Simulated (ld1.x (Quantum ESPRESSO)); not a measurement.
# A PAW potential for Cr, from input to tests, part 2 of 2

Task: generate the file, and judge it by its errors in other configurations, its logarithmic derivatives, its ghosts and its cutoff.

ld1.x (Quantum ESPRESSO) 7.5; PBE, scalar-relativistic. Step numbers count through all parts.

**3. Transferability test**

Input file Cr.test.in:

```
 &input
   title='Cr', zed=24., rel=1, dft='PBE', iswitch=2,
   config='[Ar] 3d5 4s0 4p1'
 /
 &test
   file_pseudo='Cr.UPF', nconf=8,
   configts(1)='3s2 3p6 3d5 4s0 4p1',
   configts(2)='3s2 3p6 3d5 4s1 4p0',
   configts(3)='3s2 3p6 3d5 4s0 4p0',
   configts(4)='3s2 3p6 3d4 4s0 4p0',
   configts(5)='3s2 3p6 3d4 4s1 4p1',
   configts(6)='3s2 3p6 3d5 4s0.5 4p0',
   configts(7)='3s2 3p6 3d4 4s1 4p0',
   configts(8)='3s2 3p6 3d6 4s0 4p0'
 /
```

On the command line:

```sh
ld1.x < Cr.test.in > Cr.test.out
```

Cr.test.out, the pseudopotential blocks:

```text
     ---------------------- Testing the pseudopotential ----------------------

     Cr
     scalar relativistic calculation

     atomic number is 24.00   valence charge is 14.00
     dft =SLA  PW   PBX  PBC   lsd =0 sic =0 latt =0  beta=0.20 tr2=1.0E-14
     mesh =1183 r(mesh) =  99.18097 xmin = -7.00 dx = 0.01250

     n l     nl             e AE (Ry)        e PS (Ry)    De AE-PS (Ry)
     1 0     3S   1( 2.00)       -5.54083       -5.54083       -0.00000
     2 1     3P   1( 6.00)       -3.44382       -3.44382        0.00000
     3 2     3D   1( 5.00)       -0.31390       -0.31390        0.00000
     2 0     4S   1( 0.00)       -0.36372       -0.36372       -0.00000
     3 1     4P   1( 1.00)       -0.12692       -0.12692       -0.00000

     eps = 5.6E-15  iter = 10

     Etot =   -2100.829013 Ry,   -1050.414507 Ha,  -28583.234855 eV
     Etotps =  -247.300656 Ry,    -123.650328 Ha,   -3364.696836 eV

     Ekin =     199.157595 Ry,      99.578797 Ha,    2709.677117 eV
     Encl =    -495.125125 Ry,    -247.562562 Ha,   -6736.520501 eV
     Ehrt =     145.821858 Ry,      72.910929 Ha,    1984.007450 eV
     Ecxc =     -97.154984 Ry,     -48.577492 Ha,   -1321.860902 eV
     (Ecc =      -6.636034 Ry,      -3.318017 Ha,     -90.287839 eV)

     ---------------------- End of pseudopotential test ----------------------

     ---------------------- Testing the pseudopotential ----------------------

     Cr
     scalar relativistic calculation

     atomic number is 24.00   valence charge is 14.00
     dft =SLA  PW   PBX  PBC   lsd =0 sic =0 latt =0  beta=0.20 tr2=1.0E-14
     mesh =1183 r(mesh) =  99.18097 xmin = -7.00 dx = 0.01250

     n l     nl             e AE (Ry)        e PS (Ry)    De AE-PS (Ry)
     1 0     3S   1( 2.00)       -5.43824       -5.43824        0.00000
     2 1     3P   1( 6.00)       -3.33999       -3.33995       -0.00004
     3 2     3D   1( 5.00)       -0.21409       -0.21410        0.00001
     2 0     4S   1( 1.00)       -0.29450       -0.29451        0.00001
     3 1     4P   1( 0.00)       -0.07265       -0.07266        0.00001

     eps = 5.7E-15  iter = 12

     Etot =   -2101.058399 Ry,   -1050.529200 Ha,  -28586.355814 eV
     Etotps =  -247.530071 Ry,    -123.765036 Ha,   -3367.818186 eV
     dEtot_ae =      -0.229386 Ry
     dEtot_ps =      -0.229415 Ry,   Delta E=       0.000029 Ry

     Ekin =     199.428848 Ry,      99.714424 Ha,    2713.367709 eV
     Encl =    -496.967768 Ry,    -248.483884 Ha,   -6761.590948 eV
     Ehrt =     147.231652 Ry,      73.615826 Ha,    2003.188674 eV
     Ecxc =     -97.222803 Ry,     -48.611401 Ha,   -1322.783621 eV
     (Ecc =      -6.636034 Ry,      -3.318017 Ha,     -90.287839 eV)

     ---------------------- End of pseudopotential test ----------------------

     ---------------------- Testing the pseudopotential ----------------------

     Cr
     scalar relativistic calculation

     atomic number is 24.00   valence charge is 14.00
     dft =SLA  PW   PBX  PBC   lsd =0 sic =0 latt =0  beta=0.20 tr2=1.0E-14
     mesh =1183 r(mesh) =  99.18097 xmin = -7.00 dx = 0.01250

     n l     nl             e AE (Ry)        e PS (Ry)    De AE-PS (Ry)
     1 0     3S   1( 2.00)       -5.95220       -5.95221        0.00001
     2 1     3P   1( 6.00)       -3.85684       -3.85692        0.00007
     3 2     3D   1( 5.00)       -0.72577       -0.72577       -0.00000
     2 0     4S   1( 0.00)       -0.73147       -0.73146       -0.00001
     3 1     4P   1( 0.00)       -0.44104       -0.44103       -0.00001

     eps = 1.7E-15  iter = 10

     Etot =   -2100.551196 Ry,   -1050.275598 Ha,  -28579.454958 eV
     Etotps =  -247.022807 Ry,    -123.511403 Ha,   -3360.916501 eV
     dEtot_ae =       0.277817 Ry
     dEtot_ps =       0.277849 Ry,   Delta E=      -0.000032 Ry

     Ekin =     198.834811 Ry,      99.417405 Ha,    2705.285418 eV
     Encl =    -489.138825 Ry,    -244.569413 Ha,   -6655.072752 eV
     Ehrt =     140.262667 Ry,      70.131334 Ha,    1908.370805 eV
     Ecxc =     -96.981459 Ry,     -48.490730 Ha,   -1319.499973 eV
     (Ecc =      -6.636034 Ry,      -3.318017 Ha,     -90.287839 eV)

     ---------------------- End of pseudopotential test ----------------------

     ---------------------- Testing the pseudopotential ----------------------

     Cr
     scalar relativistic calculation

     atomic number is 24.00   valence charge is 14.00
     dft =SLA  PW   PBX  PBC   lsd =0 sic =0 latt =0  beta=0.20 tr2=1.0E-14
     mesh =1183 r(mesh) =  99.18097 xmin = -7.00 dx = 0.01250

     n l     nl             e AE (Ry)        e PS (Ry)    De AE-PS (Ry)
     1 0     3S   1( 2.00)       -6.99316       -6.99308       -0.00009
     2 1     3P   1( 6.00)       -4.88474       -4.88464       -0.00011
     3 2     3D   1( 4.00)       -1.67988       -1.67985       -0.00003
     2 0     4S   1( 0.00)       -1.37009       -1.37006       -0.00003
     3 1     4P   1( 0.00)       -0.98872       -0.98887        0.00015

     eps = 5.7E-15  iter = 15

     Etot =   -2099.371357 Ry,   -1049.685678 Ha,  -28563.402430 eV
     Etotps =  -245.842999 Ry,    -122.921499 Ha,   -3344.864401 eV
     dEtot_ae =       1.457656 Ry
     dEtot_ps =       1.457657 Ry,   Delta E=      -0.000001 Ry

     Ekin =     197.889780 Ry,      98.944890 Ha,    2692.427623 eV
     Encl =    -475.041969 Ry,    -237.520985 Ha,   -6463.275257 eV
     Ehrt =     127.494486 Ry,      63.747243 Ha,    1734.650858 eV
     Ecxc =     -96.185296 Ry,     -48.092648 Ha,   -1308.667624 eV
     (Ecc =      -6.636034 Ry,      -3.318017 Ha,     -90.287839 eV)

     ---------------------- End of pseudopotential test ----------------------

     ---------------------- Testing the pseudopotential ----------------------

     Cr
     scalar relativistic calculation

     atomic number is 24.00   valence charge is 14.00
     dft =SLA  PW   PBX  PBC   lsd =0 sic =0 latt =0  beta=0.20 tr2=1.0E-14
     mesh =1183 r(mesh) =  99.18097 xmin = -7.00 dx = 0.01250

     n l     nl             e AE (Ry)        e PS (Ry)    De AE-PS (Ry)
     1 0     3S   1( 2.00)       -5.84193       -5.84162       -0.00031
     2 1     3P   1( 6.00)       -3.73309       -3.73254       -0.00055
     3 2     3D   1( 4.00)       -0.54691       -0.54672       -0.00019
     2 0     4S   1( 1.00)       -0.42770       -0.42767       -0.00003
     3 1     4P   1( 1.00)       -0.15520       -0.15521        0.00001

     eps = 4.1E-15  iter = 17

     Etot =   -2100.800717 Ry,   -1050.400359 Ha,  -28582.849872 eV
     Etotps =  -247.272509 Ry,    -123.636255 Ha,   -3364.313877 eV
     dEtot_ae =       0.028296 Ry
     dEtot_ps =       0.028147 Ry,   Delta E=       0.000149 Ry

     Ekin =     199.434096 Ry,      99.717048 Ha,    2713.439115 eV
     Encl =    -492.164711 Ry,    -246.082355 Ha,   -6696.242024 eV
     Ehrt =     142.267384 Ry,      71.133692 Ha,    1935.646372 eV
     Ecxc =     -96.809279 Ry,     -48.404639 Ha,   -1317.157339 eV
     (Ecc =      -6.636034 Ry,      -3.318017 Ha,     -90.287839 eV)

     ---------------------- End of pseudopotential test ----------------------

     ---------------------- Testing the pseudopotential ----------------------

     Cr
     scalar relativistic calculation

     atomic number is 24.00   valence charge is 14.00
     dft =SLA  PW   PBX  PBC   lsd =0 sic =0 latt =0  beta=0.20 tr2=1.0E-14
     mesh =1183 r(mesh) =  99.18097 xmin = -7.00 dx = 0.01250

     n l     nl             e AE (Ry)        e PS (Ry)    De AE-PS (Ry)
     1 0     3S   1( 2.00)       -5.67991       -5.67991       -0.00000
     2 1     3P   1( 6.00)       -3.58319       -3.58319        0.00000
     3 2     3D   1( 5.00)       -0.45608       -0.45608       -0.00000
     2 0     4S   1( 0.50)       -0.50443       -0.50443       -0.00000
     3 1     4P   1( 0.00)       -0.24687       -0.24687       -0.00000

     eps = 5.0E-15  iter =  8

     Etot =   -2100.859459 Ry,   -1050.429729 Ha,  -28583.649091 eV
     Etotps =  -247.331102 Ry,    -123.665551 Ha,   -3365.111075 eV
     dEtot_ae =      -0.030446 Ry
     dEtot_ps =      -0.030446 Ry,   Delta E=       0.000000 Ry

     Ekin =     199.191551 Ry,      99.595776 Ha,    2710.139121 eV
     Encl =    -493.304977 Ry,    -246.652489 Ha,   -6711.756137 eV
     Ehrt =     143.887874 Ry,      71.943937 Ha,    1957.694254 eV
     Ecxc =     -97.105550 Ry,     -48.552775 Ha,   -1321.188312 eV
     (Ecc =      -6.636034 Ry,      -3.318017 Ha,     -90.287839 eV)

     ---------------------- End of pseudopotential test ----------------------

     ---------------------- Testing the pseudopotential ----------------------

     Cr
     scalar relativistic calculation

     atomic number is 24.00   valence charge is 14.00
     dft =SLA  PW   PBX  PBC   lsd =0 sic =0 latt =0  beta=0.20 tr2=1.0E-14
     mesh =1183 r(mesh) =  99.18097 xmin = -7.00 dx = 0.01250

     n l     nl             e AE (Ry)        e PS (Ry)    De AE-PS (Ry)
     1 0     3S   1( 2.00)       -6.31195       -6.31184       -0.00012
     2 1     3P   1( 6.00)       -4.20377       -4.20351       -0.00026
     3 2     3D   1( 4.00)       -1.01463       -1.01460       -0.00004
     2 0     4S   1( 1.00)       -0.83821       -0.83821        0.00001
     3 1     4P   1( 0.00)       -0.51648       -0.51656        0.00008

     eps = 3.2E-15  iter = 12

     Etot =   -2100.471365 Ry,   -1050.235683 Ha,  -28578.368807 eV
     Etotps =  -246.943084 Ry,    -123.471542 Ha,   -3359.831815 eV
     dEtot_ae =       0.357648 Ry
     dEtot_ps =       0.357572 Ry,   Delta E=       0.000076 Ry

     Ekin =     199.079564 Ry,      99.539782 Ha,    2708.615455 eV
     Encl =    -485.437830 Ry,    -242.718915 Ha,   -6604.718147 eV
     Ehrt =     135.967754 Ry,      67.983877 Ha,    1849.935529 eV
     Ecxc =     -96.552571 Ry,     -48.276286 Ha,   -1313.664652 eV
     (Ecc =      -6.636034 Ry,      -3.318017 Ha,     -90.287839 eV)

     ---------------------- End of pseudopotential test ----------------------

     ---------------------- Testing the pseudopotential ----------------------

     Cr
     scalar relativistic calculation

     atomic number is 24.00   valence charge is 14.00
     dft =SLA  PW   PBX  PBC   lsd =0 sic =0 latt =0  beta=0.20 tr2=1.0E-14
     mesh =1183 r(mesh) =  99.18097 xmin = -7.00 dx = 0.01250

     n l     nl             e AE (Ry)        e PS (Ry)    De AE-PS (Ry)
     1 0     3S   1( 2.00)       -5.27528       -5.27586        0.00059
     2 1     3P   1( 6.00)       -3.18328       -3.18389        0.00061
     3 2     3D   1( 6.00)       -0.09794       -0.09840        0.00046
     2 0     4S   1( 0.00)       -0.26129       -0.26161        0.00031
     3 1     4P   1( 0.00)       -0.06238       -0.06276        0.00037

     eps = 3.3E-15  iter = 17

     Etot =   -2100.931120 Ry,   -1050.465560 Ha,  -28584.624093 eV
     Etotps =  -247.402771 Ry,    -123.701385 Ha,   -3366.086179 eV
     dEtot_ae =      -0.102107 Ry
     dEtot_ps =      -0.102115 Ry,   Delta E=       0.000008 Ry

     Ekin =     199.101200 Ry,      99.550600 Ha,    2708.909826 eV
     Encl =    -498.304446 Ry,    -249.152223 Ha,   -6779.777379 eV
     Ehrt =     149.205627 Ry,      74.602813 Ha,    2030.045968 eV
     Ecxc =     -97.405151 Ry,     -48.702576 Ha,   -1325.264594 eV
     (Ecc =      -6.636034 Ry,      -3.318017 Ha,     -90.287839 eV)

     ---------------------- End of pseudopotential test ----------------------
```

Excitation and ionisation energies from 3s2 3p6 3d5 4s0 4p1, with the error of the potential.

```tsv
valence configuration	charge	ΔE all-electron (eV)	error AE − PS (meV)
3s2 3p6 3d5 4s1 4p0	0	-3.121	+0.4
3s2 3p6 3d5 4s0 4p0	+1	3.780	-0.4
3s2 3p6 3d4 4s0 4p0	+2	19.832	0.0
3s2 3p6 3d4 4s1 4p1	0	0.385	+2.0
3s2 3p6 3d5 4s0.5 4p0	+0.5	-0.414	0.0
3s2 3p6 3d4 4s1 4p0	+1	4.866	+1.0
3s2 3p6 3d6 4s0 4p0	0	-1.389	+0.1
```

**4. Does it scatter like the atom?**

Taken from the files of the generation run. The phase is arctan(r·u′/u) with u = r·R, unwrapped, with energies in Ry. A pole is an energy at which the radial function vanishes at the test radius. The pseudo phase is shifted by a multiple of π to meet the all-electron one at the reference energy. Levels narrower than the energy grid can be missing from the poles. The last column is the largest difference on the grid between −1 and +1 Ry.

| channel | radius (bohr) | reference (Ry) | poles AE | poles PS | window around the reference with phases within 0.05 rad (Ry) | largest difference near zero (rad) |
| --- | --- | --- | --- | --- | --- | --- |
| s | 1.65 | -0.36 | -4.97 | -4.97 | the whole range | 0.000 |
| p | 1.65 | -0.13 | -2.66 | -2.66 | below 3.0 | 0.001 |
| d | 1.65 | -0.31 | 0.96 | 0.96 | the whole range | 0.000 |

Phases (rad) along the scan:

| E (Ry) | p AE | p PS | d AE | d PS |
| --- | --- | --- | --- | --- |
| -8.00 | 1.314 | 1.312 | 1.355 | 1.355 |
| -7.52 | 1.299 | 1.297 | 1.348 | 1.348 |
| -7.04 | 1.281 | 1.279 | 1.340 | 1.340 |
| -6.56 | 1.258 | 1.256 | 1.331 | 1.331 |
| -6.08 | 1.226 | 1.224 | 1.321 | 1.321 |
| -5.60 | 1.180 | 1.178 | 1.310 | 1.310 |
| -5.12 | 1.103 | 1.101 | 1.297 | 1.297 |
| -4.64 | 0.945 | 0.942 | 1.281 | 1.281 |
| -4.16 | 0.460 | 0.456 | 1.262 | 1.262 |
| -3.68 | -0.827 | -0.828 | 1.238 | 1.238 |
| -3.20 | -1.381 | -1.381 | 1.207 | 1.207 |
| -2.72 | -1.557 | -1.558 | 1.165 | 1.165 |
| -2.24 | -1.645 | -1.645 | 1.103 | 1.103 |
| -1.76 | -1.701 | -1.701 | 1.001 | 1.000 |
| -1.28 | -1.744 | -1.744 | 0.798 | 0.798 |
| -0.80 | -1.781 | -1.781 | 0.279 | 0.278 |
| -0.32 | -1.817 | -1.817 | -0.723 | -0.723 |
| 0.16 | -1.854 | -1.854 | -1.271 | -1.271 |
| 0.64 | -1.895 | -1.896 | -1.488 | -1.488 |
| 1.12 | -1.943 | -1.945 | -1.602 | -1.603 |
| 1.60 | -2.002 | -2.006 | -1.679 | -1.679 |
| 2.08 | -2.079 | -2.088 | -1.740 | -1.740 |
| 2.56 | -2.182 | -2.205 | -1.796 | -1.796 |
| 3.04 | -2.331 | -2.385 | -1.853 | -1.854 |
| 3.52 | -2.554 | -2.680 | -1.918 | -1.919 |
| 4.00 | -2.883 | -3.136 | -1.998 | -2.000 |
| 4.48 | -3.300 | -3.647 | -2.107 | -2.109 |
| 4.96 | -3.692 | -4.022 | -2.266 | -2.269 |

**5. Cutoff and ghost test in a Bessel basis**

This step uses the generator's waves and projectors in a separate script. Basis: spherical Bessel functions vanishing at 20 bohr, q² up to the cutoff; potential fixed at the reference.

All-electron valence levels (Ry): 3s -5.5408, 4s -0.3637, 3p -3.4438, 4p -0.1269, 3d -0.3139. The lowest levels of each channel (Ry) by cutoff; the last column sums, over occupied levels, occupation times the distance from the level at 400 Ry. A positive value at high cutoff is not a bound level.

| cutoff (Ry) | s #1 | s #2 | p #1 | p #2 | d #1 | f #1 | Σ f·Δε (mRy) |
| --- | --- | --- | --- | --- | --- | --- | --- |
| 8 | -5.1648 | -0.3036 | -2.4291 | -0.0826 | 0.0161 | 0.0814 | 8536.2 |
| 15 | -5.4853 | -0.3401 | -3.2498 | -0.1067 | 0.0145 | 0.0813 | 2938.6 |
| 30 | -5.5404 | -0.3590 | -3.4379 | -0.1191 | 0.0069 | 0.0813 | 1650.0 |
| 45 | -5.5407 | -0.3635 | -3.4432 | -0.1255 | -0.0715 | 0.0813 | 1218.8 |
| 70 | -5.5409 | -0.3637 | -3.4438 | -0.1268 | -0.2755 | 0.0813 | 193.4 |
| 100 | -5.5409 | -0.3638 | -3.4439 | -0.1269 | -0.3124 | 0.0813 | 8.4 |
| 160 | -5.5409 | -0.3638 | -3.4439 | -0.1269 | -0.3138 | 0.0813 | 1.3 |
| 180 | -5.5409 | -0.3638 | -3.4439 | -0.1269 | -0.3140 | 0.0813 | 0.5 |
| 230 | -5.5409 | -0.3638 | -3.4439 | -0.1269 | -0.3140 | 0.0813 | 0.3 |
| 400 | -5.5409 | -0.3638 | -3.4439 | -0.1269 | -0.3141 | 0.0813 | 0.0 |

The sum stays within 10 mRy from 100 Ry and within 1 mRy from 180 Ry. The sum leaves out empty levels, which can need more. Ghost test: no level below the all-electron spectrum of its channel (s, p, d, f tested).

**6. Outcome**

This closing draws on all 2 parts.

| quantity | value |
| --- | --- |
| cutoffs for 10 and 1 mRy, occupied levels | 100 Ry and 180 Ry |
| bound ghosts | none found |
| largest test error (AE − PS) | +2.0 meV, for 3s2 3p6 3d4 4s1 4p1 |
| largest phase difference near zero energy, channels read | 0.001 rad |
| lowest eigenvalue of the overlap (Bessel basis) | 0.036 (s) |

What this shows: The worst unpolarised test, 3s2 3p6 3d4 4s1 4p1, is off by 2.0 meV on 0.4 eV; by total energies transferability rates as very good. The potential is hard: the looser tolerance needs 100 Ry. The slowest occupied level is 3d: taken alone it needs 110 Ry to come within 1 mRy, against 50 Ry for 4p. No bound ghost shows below the valence levels. Near zero energy the phases of the channels with partial waves agree within 0.001 rad.

Run time: the calculation behind this took 2.3 s of wall time on one thread of Intel Xeon 6975P-C. The machine was shared, so the time is rough.
